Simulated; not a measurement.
# LiTlS2: the cost of one run

Program: an electronic-structure code. PAW datasets, plane waves. The cell comes from a prototype generator: it can be a known phase or a hypothetical one. Spin polarisation is off.

## 1. The system as given

The unstrained cell was relaxed with r2SCAN; in each strained cell the atoms were relaxed again with r2SCAN. Names of k-points are those of the unstrained zone, where strain can split equivalent points. First state: no strain.

Space group R3m (No. 160), trigonal; conventional cell a = 4.062 Å, c = 20.060 Å, 23.88 Å³ an atom. Near Li stand 4 S at 2.40–2.55 Å; near Tl stand 4 S at 2.41–2.63 Å; near S stand 3 Li at 2.40 Å and 1 Tl at 2.41 Å; near S stand 1 Li at 2.55 Å and 3 Tl at 2.63 Å.

As a file:

```cif
data_structure
_symmetry_space_group_name_H-M 'R3m:H'
_symmetry_Int_Tables_number 160
_cell_length_a 4.0615
_cell_length_b 4.0615
_cell_length_c 20.0596
_cell_angle_alpha 90.000
_cell_angle_beta 90.000
_cell_angle_gamma 120.000
_cell_volume 286.57
loop_
_atom_site_label
_atom_site_type_symbol
_atom_site_symmetry_multiplicity
_atom_site_Wyckoff_symbol
_atom_site_fract_x
_atom_site_fract_y
_atom_site_fract_z
_atom_site_occupancy
Li1 Li 3 a 0.66667 0.33333 0.32392 1
Tl1 Tl 3 a 0.33333 0.66667 0.17729 1
S1 S 3 a 0.33333 0.66667 0.29761 1
S2 S 3 a 0.00000 0.00000 0.11784 1
```

## 2. No strain: PBE

Contents of input.yaml:

```yaml
crystal:
  lattice:
    - [2.0307680622, 1.1724644873, 6.6865485513]
    - [-2.0307680622, 1.1724644873, 6.6865485513]
    - [0.0, -2.3449289747, 6.6865485513]
  atoms:
    - { symbol: Li, position: [1.0094139875, 0.0094139875, 0.0094139875] }
    - { symbol: Tl, position: [0.4893731901, 0.4893731901, 0.4893731901] }
    - { symbol: S, position: [0.3690577387, 0.3690577387, 0.3690577387] }
    - { symbol: S, position: [0.8821550837, 0.8821550837, 0.8821550837] }
kpoints:
  mp_grid: { grid: [8, 8, 8] }
  band_path:
    path:
      - [0.0, 0.0, 0.0]
      - [-0.5, -0.5, -0.5]
      - [-0.5, -0.1871643194, -0.8128356806]
      - [-0.1871643194, 0.1871643194, -0.5]
      - [0.0, 0.0, -0.5]
      - [0.0, 0.3435821597, -0.3435821597]
      - [-0.3435821597, 0.0, -0.6564178403]
      - [-0.5, 0.0, -0.5]
    npoints: 1
hamiltonian:
  xc: pbe
scf:
  occupations: { method: fermi_dirac, width: 0.02 }
  n_extra_bands: 5
output:
  forces: true
  stress: true
  eigenvalues: true
```

The run is started by

```bash
dft run input.yaml --threads 4 --pin off --max-ram 4608MiB --backend cpu --events-out ev --progress --plain --runs-dir out
```

What time and memory should one allow on 4 threads of Arm Neoverse V1, shared host?

About 3.8 s, with a peak of 0.42 GiB.
